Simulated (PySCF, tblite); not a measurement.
# C2H4ClF: metal-cation adducts, NMR shifts, part 4 of 4

tblite 0.8.0 and PySCF 2.14.0. Atoms count from 0. Earlier steps stand in the parts before.

### Step 29. NMR shifts (C₂H₄ClFK+): GIAO PBE0/pcSseg-1

The job: settings as JSON, then the geometry in Å.

```
{"job": {"kind": "nmr", "xc": "PBE0", "basis": "pcSseg-1", "pop": false}, "charge": 1, "multiplicity": 1}
F     -1.262555    -1.156818     0.250022
C     -0.815398     0.127576     0.195937
C      0.660590     0.059920    -0.143768
Cl     1.329708     1.735249    -0.257043
H     -1.367785     0.685151    -0.578506
H     -0.969248     0.621124     1.169574
H      0.821986    -0.423637    -1.115757
H      1.229290    -0.464510     0.634599
K      4.129968     2.556642    -1.197547
```

With the program's defaults for keys left out, this is: GIAO PBE0/pcSseg-1 NMR shielding, non-relativistic, gas phase.

What it wrote:

```text
coarse grid: 9776 points
cycle   1  E = -1237.7471447324  dE =  4.213e-01  |g| = 4.439e-01  |ddm| = 2.471e+00
cycle   2  E = -1237.7215482661  dE =  2.560e-02  |g| = 6.259e-01  |ddm| = 7.184e-01
cycle   3  E = -1237.7812412444  dE = -5.969e-02  |g| = 4.420e-02  |ddm| = 4.173e-01
cycle   4  E = -1237.7815675383  dE = -3.263e-04  |g| = 1.274e-02  |ddm| = 4.231e-02
cycle   5  E = -1237.7815992442  dE = -3.171e-05  |g| = 2.850e-03  |ddm| = 1.477e-02
cycle   6  E = -1237.7816006641  dE = -1.420e-06  |g| = 8.461e-04  |ddm| = 3.149e-03
final grid: 79936 points
cycle   7  E = -1237.8012718063  dE = -2.717e-05  |g| = 6.204e-03  |ddm| = 1.522e-02
cycle   8  E = -1237.8012689710  dE =  2.835e-06  |g| = 7.146e-03  |ddm| = 8.252e-03
cycle   9  E = -1237.8012786759  dE = -9.705e-06  |g| = 1.199e-03  |ddm| = 4.586e-03
cycle  10  E = -1237.8012788768  dE = -2.009e-07  |g| = 1.828e-04  |ddm| = 8.983e-04
cycle  11  E = -1237.8012788826  dE = -5.722e-09  |g| = 3.464e-05  |ddm| = 1.464e-04
cycle  12  E = -1237.8012788828  dE = -2.335e-10  |g| = 1.226e-05  |ddm| = 4.315e-05
converged SCF energy = -1237.8012788828

GIAO shielding tensors (ppm)
atom      isotropic    diamagn.    paramagn.     s11        s22        s33       span
  0 F      410.283     470.033     -59.750    383.581    389.106    458.162     74.581
  1 C      104.610     239.717    -135.107     70.026     79.330    164.474     94.449
  2 C      132.413     249.216    -116.803    103.738    121.497    172.005     68.267
  3 Cl     918.575    1146.214    -227.639    813.652    866.055   1076.018    262.366
  4 H       26.620      27.098      -0.478     22.349     28.453     29.057      6.709
  5 H       26.579      27.065      -0.487     22.331     28.339     29.066      6.735
  6 H       27.366      28.591      -1.225     22.098     27.005     32.994     10.896
  7 H       27.293      28.485      -1.192     22.064     26.789     33.026     10.962
  8 K     1298.069    1325.581     -27.512   1282.747   1283.413   1328.048     45.301
```

Wall time 8.4 s (1 thread of Arm Neoverse V1, shared host); peak memory 0.66 GiB.

The references, computed at this level on geometries of the same kind, shield at (ppm): ¹H TMS 31.27, ¹³C TMS 184.4, ¹⁹F CFCl3 177.2, ³⁵Cl HCl 943. Their shielding less the atom's gives the shift. The references are single molecules in the gas phase, so shifts against H2O, NH3, PH3, H3PO4 or CFCl3 are not on the usual liquid scales and can be off by tens of ppm. Atoms listed in one row are averaged.

```
 atoms                           environment  σ (ppm)  δ (ppm)
    C1            carbon bonded to C, F, 2 H    104.6     79.8
    C2           carbon bonded to C, Cl, 2 H    132.4     52.0
H4, H5   hydrogen on a carbon bonded to C, F    26.60     4.67
H6, H7  hydrogen on a carbon bonded to C, Cl    27.33     3.94
    F0                  fluorine bonded to C    410.3   -233.0
   Cl3               chlorine bonded to C, K      919       25
    K8                        K bonded to Cl     1298        –
```

### Step 30. NMR shifts (C2H4ClFLi+): GIAO PBE0/pcSseg-1

The job: settings as JSON, then the geometry in Å.

```
{"job": {"kind": "nmr", "xc": "PBE0", "basis": "pcSseg-1", "pop": false}, "charge": 1, "multiplicity": 1}
F     -1.411727    -1.224753     0.184022
C     -0.795747     0.085704     0.050422
C      0.689489    -0.092481    -0.092568
Cl     1.368716     1.536320    -0.238588
H     -1.256839     0.538146    -0.836416
H     -1.071629     0.633286     0.960213
H      0.945260    -0.665603    -0.994571
H      1.126402    -0.580553     0.789662
Li    -2.363064    -2.656230     0.336695
```

Method: GIAO PBE0/pcSseg-1 NMR shielding, non-relativistic, gas phase.

What it wrote:

```text
coarse grid: 8440 points
cycle   1  E = -645.5201864205  dE =  4.692e-01  |g| = 4.614e-01  |ddm| = 2.358e+00
cycle   2  E = -645.4930404735  dE =  2.715e-02  |g| = 6.367e-01  |ddm| = 6.999e-01
cycle   3  E = -645.5587174550  dE = -6.568e-02  |g| = 4.680e-02  |ddm| = 3.644e-01
cycle   4  E = -645.5591097961  dE = -3.923e-04  |g| = 1.861e-02  |ddm| = 5.970e-02
cycle   5  E = -645.5591769638  dE = -6.717e-05  |g| = 4.203e-03  |ddm| = 2.082e-02
cycle   6  E = -645.5591803194  dE = -3.356e-06  |g| = 1.482e-03  |ddm| = 3.879e-03
final grid: 78104 points
cycle   7  E = -645.5789543241  dE = -1.539e-04  |g| = 7.158e-03  |ddm| = 2.155e-02
cycle   8  E = -645.5789546046  dE = -2.805e-07  |g| = 6.893e-03  |ddm| = 8.701e-03
cycle   9  E = -645.5789634142  dE = -8.810e-06  |g| = 1.097e-03  |ddm| = 4.719e-03
cycle  10  E = -645.5789636098  dE = -1.957e-07  |g| = 3.558e-04  |ddm| = 1.171e-03
cycle  11  E = -645.5789636333  dE = -2.346e-08  |g| = 7.720e-05  |ddm| = 3.003e-04
cycle  12  E = -645.5789636344  dE = -1.126e-09  |g| = 2.105e-05  |ddm| = 6.965e-05
cycle  13  E = -645.5789636345  dE = -9.038e-11  |g| = 5.202e-06  |ddm| = 1.948e-05
converged SCF energy = -645.5789636345

GIAO shielding tensors (ppm)
atom      isotropic    diamagn.    paramagn.     s11        s22        s33       span
  0 F      420.281     473.823     -53.542    380.863    412.379    467.600     86.737
  1 C       80.906     245.892    -164.986     30.956     47.921    163.841    132.885
  2 C      144.476     246.869    -102.392    120.902    138.162    174.365     53.463
  3 Cl     890.172    1144.945    -254.773    792.345    794.783   1083.388    291.043
  4 H       25.826      27.480      -1.654     21.809     27.150     28.517      6.709
  5 H       25.826      27.508      -1.683     21.791     27.145     28.541      6.750
  6 H       27.448      27.784      -0.336     22.238     26.564     33.541     11.303
  7 H       27.447      27.829      -0.382     22.230     26.572     33.540     11.310
  8 Li      94.034      97.018      -2.984     89.307     89.329    103.465     14.158
```

It took 5.5 s on 1 thread of Arm Neoverse V1, shared host.

The references, computed at this level on geometries of the same kind, shield at (ppm): ¹H TMS 31.27, ¹³C TMS 184.4, ¹⁹F CFCl3 177.2, ³⁵Cl HCl 943. Their shielding less the atom's gives the shift. The references are single molecules in the gas phase, so shifts against H2O, NH3, PH3, H3PO4 or CFCl3 are not on the usual liquid scales and can be off by tens of ppm. Atoms listed in one row are averaged.

```csv
atoms,environment,σ (ppm),δ (ppm)
C1,"carbon bonded to C, F, 2 H",80.9,103.5
C2,"carbon bonded to C, Cl, 2 H",144.5,39.9
"H4, H5","hydrogen on a carbon bonded to C, F",25.83,5.44
"H6, H7","hydrogen on a carbon bonded to C, Cl",27.45,3.82
F0,"fluorine bonded to C, Li",420.3,-243.0
Cl3,chlorine bonded to C,890,53
Li8,lithium bonded to F,94.0,–
```

### Step 31. Spectra of the species

The job: settings as JSON, then the geometry in Å.

```
{"job": {"kind": "mc", "partners": ["Ca2+", "K+", "Li+"], "geom": {"xc": "PBE0", "basis": "def2-SVP", "d3": "d3bj", "grid": 1}, "hess": 1, "level": {"xc": "wB97X", "basis": "def2-TZVP", "d3": "d3bj"}, "spectra": true}, "charge": 0, "multiplicity": 1}
F     -1.496298    -0.988281     0.251272
C     -0.758143     0.151412     0.072848
C      0.697378    -0.230818    -0.071721
Cl     1.680993     1.234312    -0.298617
H     -1.108973     0.676732    -0.830676
H     -0.896264     0.815505     0.942024
H      0.845105    -0.884321    -0.942008
H      1.053732    -0.751388     0.827329
```

What it wrote:

```text
nmr FCCCl +0: GIAO PBE0/pcSseg-1 NMR shielding, non-relativistic, gas phase
nmr FCCCl.[K+] +1: GIAO PBE0/pcSseg-1 NMR shielding, non-relativistic, gas phase
nmr FCCCl.[Li+] +1: GIAO PBE0/pcSseg-1 NMR shielding, non-relativistic, gas phase
```

This step only lists the spectra that were run on the species above.

### Step 32. Results

This closing draws on all 4 parts.

| quantity | value |
| --- | --- |
| strongest single infrared mode (GFN2-xTB) | 1036 cm⁻¹, 61 km/mol |
| zero-point energy (GFN2-xTB) | 35.8 kcal/mol |
| point group | Cs |
| rotational constants (main isotopes) | 30.25, 2.41, 2.30 GHz |
| surface potential, least and greatest | -0.77 V and 1.16 V |
| binding enthalpy (−ΔH), K+ at Cl3 (wB97X-D3(BJ)/def2-TZVP) | 45.2 kJ/mol |
| binding enthalpy (−ΔH), K+ at F0 (wB97X-D3(BJ)/def2-TZVP) | 56.6 kJ/mol |
| binding enthalpy (−ΔH), Li+ at F0 (wB97X-D3(BJ)/def2-TZVP) | 113.7 kJ/mol |
| binding enthalpy (−ΔH), Li+ at Cl3 (wB97X-D3(BJ)/def2-TZVP) | 91.6 kJ/mol |
| ¹³C shifts against TMS (PBE0/pcSseg-1) | 82.7, 44.6 ppm |
| ¹H shifts against TMS (PBE0/pcSseg-1, means over atoms taken as alike) | 4.31, 3.42 ppm |
| ¹⁹F shifts against CFCl3 (PBE0/pcSseg-1) | -232.6 ppm |
| ³⁵Cl shifts against HCl (PBE0/pcSseg-1) | 32 ppm |

**Reading.** All 18 modes are real, so the xTB geometry is a minimum. The strongest single mode, at 1036 cm⁻¹, moves mainly C1 and F0. GFN2-xTB is a fitted tight-binding method: band positions and strengths are rough. Its intensities can rank the bands wrongly. Relaxing lowered the energy by 0.020 eV in 4 steps; the close pair that moved most is C1–C2, from 1.521 to 1.512 Å (PBE0/def2-SVP). At wB97X-D3(BJ)/def2-TZVP the binding enthalpy (−ΔH) runs from 45.2 kJ/mol (K+ at Cl3) to 113.7 kJ/mol (Li+ at F0). C1 (sp3 CH2 bonded to F) lies farthest downfield among carbon, at 82.7 ppm; deshielded by the electronegative neighbour. H4, H5 (mean) (hydrogen on an sp3 CH2 bonded to F) lies farthest downfield among hydrogen, at 4.31 ppm; its carbon carries F, an electronegative neighbour. At PBE0/pcSseg-1: The largest span, 298 ppm, is at Cl3, where the paramagnetic term is -235 ppm.
